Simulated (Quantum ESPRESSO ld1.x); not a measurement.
# The series with 36 electrons, Kr to Fm⁶⁴⁺, part 2 of 3

What does a rising nuclear charge do to the levels of a fixed set of electrons? The series is run ion by ion, all in [Kr].

ld1.x of Quantum ESPRESSO 7.5; Dirac Kohn-Sham, relativistic LDA (MacDonald-Vosko exchange, VWN5 correlation), spin-unpolarised, spherical densities, point nucleus. The steps go on from the part before.

## Step 5: Nd²⁴⁺

The input, ld1.in:

```fortran
 &input
    zed=60.0,
    iswitch=1,
    rel=2,
    dft='RXC-VWN',
    config='[Kr] 5s0 4d0',
    rel_dist='average',
    verbosity='high',
    lsmall=.true.,
    prefix='ld1',
    max_out_wfc=37,
    file_charge='ld1.rho',
 /
```

Launch:

```
OMP_NUM_THREADS=1 ld1.x < ld1.in > ld1.out
```

Output:

```text
     Program LD1 v.7.5 starts

     --------------------------- All-electron run ----------------------------

     dirac relativistic calculation

     atomic number is 60.00
     dft =RXC-VWN   lsd =0 sic =0 latt =0  beta=0.20 tr2=1.0E-14
     Exchange-correlation= RXC-VWN
                           (   3   2   0   0   0   0   0)
     mesh =2089 r(mesh) = 100.44953 a.u. xmin = -8.00 dx = 0.00800
     1 Ry =  13.60569312 eV, c = 137.03599908

     n l j   nl                  e(Ry)          e(Ha)          e(eV)
     Spin orbit split results
     1 0 0.5 1S 1( 2.00)   -3221.797738847   -1610.898869423 -43834.7913391
     2 0 0.5 2S 1( 2.00)    -567.339042326    -283.669521163  -7719.0409066
     2 1 0.5 2P 1( 2.00)    -540.359269143    -270.179634572  -7351.9623921
     2 1 1.5 2P 1( 4.00)    -502.505453157    -251.252726579  -6836.9349883
     3 0 0.5 3S 1( 2.00)    -163.484819297     -81.742409649  -2224.3242816
     3 1 0.5 3P 1( 2.00)    -151.957442185     -75.978721093  -2067.4863261
     3 1 1.5 3P 1( 4.00)    -144.228234270     -72.114117135  -1962.3250951
     4 0 0.5 4S 1( 2.00)     -68.551523180     -34.275761590   -932.6909875
     4 1 0.5 4P 1( 2.00)     -63.930468043     -31.965234022   -869.8183294
     4 1 1.5 4P 1( 4.00)     -61.772245329     -30.886122665   -840.4542135
     3 2 1.5 3D 1( 4.00)    -124.228527087     -62.114263543  -1690.2152167
     3 2 2.5 3D 1( 6.00)    -122.529988379     -61.264994190  -1667.1054203
     5 0 0.5 5S 1( 0.00)     -37.312241756     -18.656120878   -507.6589111
     4 2 1.5 4D 1( 0.00)     -54.075443849     -27.037721925   -735.7338945
     4 2 2.5 4D 1( 0.00)     -53.625256175     -26.812628088   -729.6087792
     Averaged results
     1 0     1S 1( 2.00)   -3221.797738847   -1610.898869423 -43834.7913391
     2 0     2S 1( 2.00)    -567.339042326    -283.669521163  -7719.0409066
     2 1     2P 1( 6.00)    -515.123391819    -257.561695910  -7008.6107896
     3 0     3S 1( 2.00)    -163.484819297     -81.742409649  -2224.3242816
     3 1     3P 1( 6.00)    -146.804636908     -73.402318454  -1997.3788388
     4 0     4S 1( 2.00)     -68.551523180     -34.275761590   -932.6909875
     4 1     4P 1( 6.00)     -62.491652901     -31.245826450   -850.2422521
     3 2     3D 1(10.00)    -123.209403862     -61.604701931  -1676.3493388
     5 0     5S 1( 0.00)     -37.312241756     -18.656120878   -507.6589111
     4 2     4D 1( 0.00)     -53.805331245     -26.902665622   -732.0588253

     final scf error:  2.4E-15 reached in  21 iterations

     Etot =  -18698.602658 Ry,   -9349.301329 Ha, -254407.449589 eV

     Ekin =   20145.487901 Ry,   10072.743950 Ha,  274093.326192 eV
     Encl =  -43672.527556 Ry,  -21836.263778 Ha, -594195.007828 eV
     Eh   =    5175.013677 Ry,    2587.506839 Ha,   70409.648000 eV
     Exc  =    -346.576680 Ry,    -173.288340 Ha,   -4715.415953 eV

     normalization and overlap integrals

     s(1S/1S) =  1.000000  <r> =   0.0237  <r2> =    0.0008  r(max) =   0.0151
     LC norm =  0.95081800 + SC norm =  0.04918200 =  1.00000000
     s(1S/2S) = -0.000000
     s(1S/3S) = -0.000000
     s(1S/4S) =  0.000000
     s(1S/5S) =  0.000000
     s(2S/2S) =  1.000000  <r> =   0.1007  <r2> =    0.0120  r(max) =   0.0859
     LC norm =  0.98922617 + SC norm =  0.01077383 =  1.00000000
     s(2S/3S) =  0.000000
     s(2S/4S) =  0.000000
     s(2S/5S) =  0.000000
     s(2P/2P) =  1.000000  <r> =   0.0844  <r2> =    0.0088  r(max) =   0.0655
     LC norm =  0.98918200 + SC norm =  0.01081800 =  1.00000000
     s(2P/3P) =  0.000000
     s(2P/4P) =  0.000000
     s(2P/2P) =  1.000000  <r> =   0.0907  <r2> =    0.0100  r(max) =   0.0709
     LC norm =  0.98986839 + SC norm =  0.01013161 =  1.00000000
     s(2P/3P) =  0.000000
     s(2P/4P) =  0.000000
     s(3S/3S) =  1.000000  <r> =   0.2645  <r2> =    0.0800  r(max) =   0.2431
     LC norm =  0.99659906 + SC norm =  0.00340094 =  1.00000000
     s(3S/4S) =  0.000000
     s(3S/5S) =  0.000000
     s(3P/3P) =  1.000000  <r> =   0.2537  <r2> =    0.0747  r(max) =   0.2298
     LC norm =  0.99665118 + SC norm =  0.00334882 =  1.00000000
     s(3P/4P) =  0.000000
     s(3P/3P) =  1.000000  <r> =   0.2657  <r2> =    0.0817  r(max) =   0.2411
     LC norm =  0.99683983 + SC norm =  0.00316017 =  1.00000000
     s(3P/4P) =  0.000000
     s(4S/4S) =  1.000000  <r> =   0.5584  <r2> =    0.3502  r(max) =   0.5410
     LC norm =  0.99870711 + SC norm =  0.00129289 =  1.00000000
     s(4S/5S) =  0.000000
     s(4P/4P) =  1.000000  <r> =   0.5618  <r2> =    0.3568  r(max) =   0.5410
     LC norm =  0.99875514 + SC norm =  0.00124486 =  1.00000000
     s(4P/4P) =  1.000000  <r> =   0.5807  <r2> =    0.3809  r(max) =   0.5631
     LC norm =  0.99880676 + SC norm =  0.00119324 =  1.00000000
     s(3D/3D) =  1.000000  <r> =   0.2360  <r2> =    0.0655  r(max) =   0.1928
     LC norm =  0.99695285 + SC norm =  0.00304715 =  1.00000000
     s(3D/4D) =  0.000000
     s(3D/3D) =  1.000000  <r> =   0.2397  <r2> =    0.0674  r(max) =   0.1959
     LC norm =  0.99700750 + SC norm =  0.00299250 =  1.00000000
     s(3D/4D) = -0.000000
     s(5S/5S) =  1.000000  <r> =   0.9857  <r2> =    1.0848  r(max) =   1.0017
     LC norm =  0.99935251 + SC norm =  0.00064749 =  1.00000000
     s(4D/4D) =  1.000000  <r> =   0.5823  <r2> =    0.3874  r(max) =   0.5541
     LC norm =  0.99890744 + SC norm =  0.00109256 =  1.00000000
     s(4D/4D) =  1.000000  <r> =   0.5877  <r2> =    0.3945  r(max) =   0.5586
     LC norm =  0.99892073 + SC norm =  0.00107927 =  1.00000000

     LC charge = 35.75179365 + SC charge =  0.24820635 = 36.00000000

     ------------------------ End of All-electron run ------------------------
```

It took 0.65 s on 1 thread of Intel Xeon at 2.60GHz, shared host; peak memory 0.11 GiB.

The top filled level is 4p3/2, -840.45 eV.

## Step 6: Er³²⁺

Changes to ld1.in since step 5:

```diff
@@ -1,3 +1,3 @@
  &input
-    zed=60.0,
+    zed=68.0,
     iswitch=1,
```

Launch:

```
OMP_NUM_THREADS=1 ld1.x < ld1.in > ld1.out
```

Output:

```text
     Program LD1 v.7.5 starts

     --------------------------- All-electron run ----------------------------

     dirac relativistic calculation

     atomic number is 68.00
     dft =RXC-VWN   lsd =0 sic =0 latt =0  beta=0.20 tr2=1.0E-14
     Exchange-correlation= RXC-VWN
                           (   3   2   0   0   0   0   0)
     mesh =2105 r(mesh) = 100.73490 a.u. xmin = -8.00 dx = 0.00800
     1 Ry =  13.60569312 eV, c = 137.03599908

     n l j   nl                  e(Ry)          e(Ha)          e(eV)
     Spin orbit split results
     1 0 0.5 1S 1( 2.00)   -4275.646829430   -2137.823414715 -58173.1386635
     2 0 0.5 2S 1( 2.00)    -795.191560664    -397.595780332 -10819.1323484
     2 1 0.5 2P 1( 2.00)    -762.517695122    -381.258847561 -10374.5817607
     2 1 1.5 2P 1( 4.00)    -695.881075369    -347.940537684  -9467.9443616
     3 0 0.5 3S 1( 2.00)    -246.167221152    -123.083610576  -3349.2756679
     3 1 0.5 3P 1( 2.00)    -231.924777191    -115.962388595  -3155.4973461
     3 1 1.5 3P 1( 4.00)    -217.552725805    -108.776362903  -2959.9556254
     4 0 0.5 4S 1( 2.00)    -109.345360997     -54.672680499  -1487.7194262
     4 1 0.5 4P 1( 2.00)    -103.380415810     -51.690207905  -1406.5622124
     4 1 1.5 4P 1( 4.00)     -99.038317610     -49.519158805  -1347.4849568
     3 2 1.5 3D 1( 4.00)    -193.413110624     -96.706555312  -2631.5194291
     3 2 2.5 3D 1( 6.00)    -190.225337787     -95.112668894  -2588.1475702
     5 0 0.5 5S 1( 0.00)     -61.388091812     -30.694045906   -835.2275386
     4 2 1.5 4D 1( 0.00)     -89.262823454     -44.631411727  -1214.4825832
     4 2 2.5 4D 1( 0.00)     -88.328294291     -44.164147146  -1201.7676662
     Averaged results
     1 0     1S 1( 2.00)   -4275.646829430   -2137.823414715 -58173.1386635
     2 0     2S 1( 2.00)    -795.191560664    -397.595780332 -10819.1323484
     2 1     2P 1( 6.00)    -718.093281953    -359.046640977  -9770.1568279
     3 0     3S 1( 2.00)    -246.167221152    -123.083610576  -3349.2756679
     3 1     3P 1( 6.00)    -222.343409600    -111.171704800  -3025.1361989
     4 0     4S 1( 2.00)    -109.345360997     -54.672680499  -1487.7194262
     4 1     4P 1( 6.00)    -100.485683677     -50.242841838  -1367.1773754
     3 2     3D 1(10.00)    -191.500446922     -95.750223461  -2605.4963137
     5 0     5S 1( 0.00)     -61.388091812     -30.694045906   -835.2275386
     4 2     4D 1( 0.00)     -88.702105956     -44.351052978  -1206.8536330

     final scf error:  2.2E-15 reached in  22 iterations

     Etot =  -25041.795108 Ry,  -12520.897554 Ha, -340710.979488 eV

     Ekin =   27666.927473 Ry,   13833.463737 Ha,  376427.724858 eV
     Encl =  -58446.528422 Ry,  -29223.264211 Ha, -795205.529817 eV
     Eh   =    6136.113769 Ry,    3068.056885 Ha,   83486.080914 eV
     Exc  =    -398.307928 Ry,    -199.153964 Ha,   -5419.255443 eV

     normalization and overlap integrals

     s(1S/1S) =  1.000000  <r> =   0.0205  <r2> =    0.0006  r(max) =   0.0129
     LC norm =  0.93568527 + SC norm =  0.06431473 =  1.00000000
     s(1S/2S) = -0.000000
     s(1S/3S) = -0.000000
     s(1S/4S) =  0.000000
     s(1S/5S) =  0.000000
     s(2S/2S) =  1.000000  <r> =   0.0861  <r2> =    0.0088  r(max) =   0.0734
     LC norm =  0.98560547 + SC norm =  0.01439453 =  1.00000000
     s(2S/3S) =  0.000000
     s(2S/4S) =  0.000000
     s(2S/5S) =  0.000000
     s(2P/2P) =  1.000000  <r> =   0.0717  <r2> =    0.0064  r(max) =   0.0555
     LC norm =  0.98554994 + SC norm =  0.01445006 =  1.00000000
     s(2P/3P) =  0.000000
     s(2P/4P) =  0.000000
     s(2P/2P) =  1.000000  <r> =   0.0789  <r2> =    0.0076  r(max) =   0.0616
     LC norm =  0.98672075 + SC norm =  0.01327925 =  1.00000000
     s(2P/3P) =  0.000000
     s(2P/4P) =  0.000000
     s(3S/3S) =  1.000000  <r> =   0.2233  <r2> =    0.0571  r(max) =   0.2077
     LC norm =  0.99525858 + SC norm =  0.00474142 =  1.00000000
     s(3S/4S) =  0.000000
     s(3S/5S) =  0.000000
     s(3P/3P) =  1.000000  <r> =   0.2127  <r2> =    0.0526  r(max) =   0.1949
     LC norm =  0.99531285 + SC norm =  0.00468715 =  1.00000000
     s(3P/4P) =  0.000000
     s(3P/3P) =  1.000000  <r> =   0.2257  <r2> =    0.0590  r(max) =   0.2077
     LC norm =  0.99563695 + SC norm =  0.00436305 =  1.00000000
     s(3P/4P) =  0.000000
     s(4S/4S) =  1.000000  <r> =   0.4596  <r2> =    0.2375  r(max) =   0.4478
     LC norm =  0.99806876 + SC norm =  0.00193124 =  1.00000000
     s(4S/5S) =  0.000000
     s(4P/4P) =  1.000000  <r> =   0.4582  <r2> =    0.2377  r(max) =   0.4478
     LC norm =  0.99812305 + SC norm =  0.00187695 =  1.00000000
     s(4P/4P) =  1.000000  <r> =   0.4780  <r2> =    0.2584  r(max) =   0.4660
     LC norm =  0.99821775 + SC norm =  0.00178225 =  1.00000000
     s(3D/3D) =  1.000000  <r> =   0.1981  <r2> =    0.0460  r(max) =   0.1634
     LC norm =  0.99575679 + SC norm =  0.00424321 =  1.00000000
     s(3D/4D) =  0.000000
     s(3D/3D) =  1.000000  <r> =   0.2021  <r2> =    0.0477  r(max) =   0.1660
     LC norm =  0.99584878 + SC norm =  0.00415122 =  1.00000000
     s(3D/4D) =  0.000000
     s(5S/5S) =  1.000000  <r> =   0.7949  <r2> =    0.7061  r(max) =   0.8159
     LC norm =  0.99898617 + SC norm =  0.00101383 =  1.00000000
     s(4D/4D) =  1.000000  <r> =   0.4697  <r2> =    0.2523  r(max) =   0.4514
     LC norm =  0.99833246 + SC norm =  0.00166754 =  1.00000000
     s(4D/4D) =  1.000000  <r> =   0.4754  <r2> =    0.2582  r(max) =   0.4586
     LC norm =  0.99835712 + SC norm =  0.00164288 =  1.00000000

     LC charge = 35.66762947 + SC charge =  0.33237053 = 36.00000000

     ------------------------ End of All-electron run ------------------------
```

Wall time 0.82 s (1 thread of Intel Xeon at 2.60GHz, shared host); peak memory 0.11 GiB.

4p3/2 is the highest filled level (-1347.5 eV).

## Step 7: Os⁴⁰⁺

Changes to ld1.in since step 6:

```diff
@@ -1,3 +1,3 @@
  &input
-    zed=68.0,
+    zed=76.0,
     iswitch=1,
```

Launch:

```
OMP_NUM_THREADS=1 ld1.x < ld1.in > ld1.out
```

Output:

```text
     Program LD1 v.7.5 starts

     --------------------------- All-electron run ----------------------------

     dirac relativistic calculation

     atomic number is 76.00
     dft =RXC-VWN   lsd =0 sic =0 latt =0  beta=0.20 tr2=1.0E-14
     Exchange-correlation= RXC-VWN
                           (   3   2   0   0   0   0   0)
     mesh =2117 r(mesh) =  99.21276 a.u. xmin = -8.00 dx = 0.00800
     1 Ry =  13.60569312 eV, c = 137.03599908

     n l j   nl                  e(Ry)          e(Ha)          e(eV)
     Spin orbit split results
     1 0 0.5 1S 1( 2.00)   -5518.169774656   -2759.084887328 -75078.5245546
     2 0 0.5 2S 1( 2.00)   -1072.687683393    -536.343841697 -14594.6594371
     2 1 0.5 2P 1( 2.00)   -1033.540851424    -516.770425712 -14062.0396546
     2 1 1.5 2P 1( 4.00)    -922.373870586    -461.186935293 -12549.5358279
     3 0 0.5 3S 1( 2.00)    -348.183488363    -174.091744182  -4737.2776932
     3 1 0.5 3P 1( 2.00)    -330.947909802    -165.473954901  -4502.7757005
     3 1 1.5 3P 1( 4.00)    -305.943028238    -152.971514119  -4162.5669553
     4 0 0.5 4S 1( 2.00)    -160.118840014     -80.059420007  -2178.5278004
     4 1 0.5 4P 1( 2.00)    -152.698195519     -76.349097760  -2077.5647887
     4 1 1.5 4P 1( 4.00)    -144.743876645     -72.371938323  -1969.3407671
     3 2 1.5 3D 1( 4.00)    -277.560859050    -138.780429525  -3776.4078712
     3 2 2.5 3D 1( 6.00)    -272.061756890    -136.030878445  -3701.5887747
     5 0 0.5 5S 1( 0.00)     -91.560734712     -45.780367356  -1245.7472586
     4 2 1.5 4D 1( 0.00)    -132.867007108     -66.433503554  -1807.7477249
     4 2 2.5 4D 1( 0.00)    -131.144600329     -65.572300164  -1784.3131868
     Averaged results
     1 0     1S 1( 2.00)   -5518.169774656   -2759.084887328 -75078.5245546
     2 0     2S 1( 2.00)   -1072.687683393    -536.343841697 -14594.6594371
     2 1     2P 1( 6.00)    -959.429530866    -479.714765433 -13053.7037701
     3 0     3S 1( 2.00)    -348.183488363    -174.091744182  -4737.2776932
     3 1     3P 1( 6.00)    -314.277988759    -157.138994380  -4275.9698704
     4 0     4S 1( 2.00)    -160.118840014     -80.059420007  -2178.5278004
     4 1     4P 1( 6.00)    -147.395316270     -73.697658135  -2005.4154409
     3 2     3D 1(10.00)    -274.261397754    -137.130698877  -3731.5164133
     5 0     5S 1( 0.00)     -91.560734712     -45.780367356  -1245.7472586
     4 2     4D 1( 0.00)    -131.833563041     -65.916781520  -1793.6870020

     final scf error:  7.5E-15 reached in  23 iterations

     Etot =  -32480.274654 Ry,  -16240.137327 Ha, -441916.649497 eV

     Ekin =   37011.338430 Ry,   18505.669215 Ha,  503564.912756 eV
     Encl =  -76171.847308 Ry,  -38085.923654 Ha,-1036370.779086 eV
     Eh   =    7128.260039 Ry,    3564.130019 Ha,   96984.918591 eV
     Exc  =    -448.025816 Ry,    -224.012908 Ha,   -6095.701759 eV

     normalization and overlap integrals

     s(1S/1S) =  1.000000  <r> =   0.0178  <r2> =    0.0004  r(max) =   0.0111
     LC norm =  0.91798291 + SC norm =  0.08201709 =  1.00000000
     s(1S/2S) = -0.000000
     s(1S/3S) = -0.000000
     s(1S/4S) =  0.000000
     s(1S/5S) =  0.000000
     s(2S/2S) =  1.000000  <r> =   0.0745  <r2> =    0.0066  r(max) =   0.0636
     LC norm =  0.98128976 + SC norm =  0.01871024 =  1.00000000
     s(2S/3S) =  0.000000
     s(2S/4S) =  0.000000
     s(2S/5S) =  0.000000
     s(2P/2P) =  1.000000  <r> =   0.0615  <r2> =    0.0047  r(max) =   0.0477
     LC norm =  0.98122595 + SC norm =  0.01877405 =  1.00000000
     s(2P/3P) =  0.000000
     s(2P/4P) =  0.000000
     s(2P/2P) =  1.000000  <r> =   0.0696  <r2> =    0.0059  r(max) =   0.0542
     LC norm =  0.98312954 + SC norm =  0.01687046 =  1.00000000
     s(2P/3P) =  0.000000
     s(2P/4P) =  0.000000
     s(3S/3S) =  1.000000  <r> =   0.1917  <r2> =    0.0421  r(max) =   0.1786
     LC norm =  0.99364242 + SC norm =  0.00635758 =  1.00000000
     s(3S/4S) =  0.000000
     s(3S/5S) =  0.000000
     s(3P/3P) =  1.000000  <r> =   0.1816  <r2> =    0.0384  r(max) =   0.1675
     LC norm =  0.99369975 + SC norm =  0.00630025 =  1.00000000
     s(3P/4P) =  0.000000
     s(3P/3P) =  1.000000  <r> =   0.1958  <r2> =    0.0444  r(max) =   0.1800
     LC norm =  0.99423068 + SC norm =  0.00576932 =  1.00000000
     s(3P/4P) =  0.000000
     s(4S/4S) =  1.000000  <r> =   0.3886  <r2> =    0.1699  r(max) =   0.3818
     LC norm =  0.99729195 + SC norm =  0.00270805 =  1.00000000
     s(4S/5S) =  0.000000
     s(4P/4P) =  1.000000  <r> =   0.3849  <r2> =    0.1680  r(max) =   0.3788
     LC norm =  0.99735344 + SC norm =  0.00264656 =  1.00000000
     s(4P/4P) =  1.000000  <r> =   0.4061  <r2> =    0.1866  r(max) =   0.4006
     LC norm =  0.99751604 + SC norm =  0.00248396 =  1.00000000
     s(3D/3D) =  1.000000  <r> =   0.1704  <r2> =    0.0339  r(max) =   0.1405
     LC norm =  0.99435922 + SC norm =  0.00564078 =  1.00000000
     s(3D/4D) =  0.000000
     s(3D/3D) =  1.000000  <r> =   0.1747  <r2> =    0.0356  r(max) =   0.1450
     LC norm =  0.99450520 + SC norm =  0.00549480 =  1.00000000
     s(3D/4D) =  0.000000
     s(5S/5S) =  1.000000  <r> =   0.6639  <r2> =    0.4930  r(max) =   0.6847
     LC norm =  0.99853670 + SC norm =  0.00146330 =  1.00000000
     s(4D/4D) =  1.000000  <r> =   0.3938  <r2> =    0.1775  r(max) =   0.3818
     LC norm =  0.99764585 + SC norm =  0.00235415 =  1.00000000
     s(4D/4D) =  1.000000  <r> =   0.3998  <r2> =    0.1827  r(max) =   0.3880
     LC norm =  0.99768772 + SC norm =  0.00231228 =  1.00000000

     LC charge = 35.56894551 + SC charge =  0.43105449 = 36.00000000

     ------------------------ End of All-electron run ------------------------
```

Wall time 0.68 s (1 thread of Intel Xeon at 2.60GHz, shared host); peak memory 0.11 GiB.

Highest occupied level: 4p3/2 at -1969.3 eV.

(Part 2 of 3 ends here.)
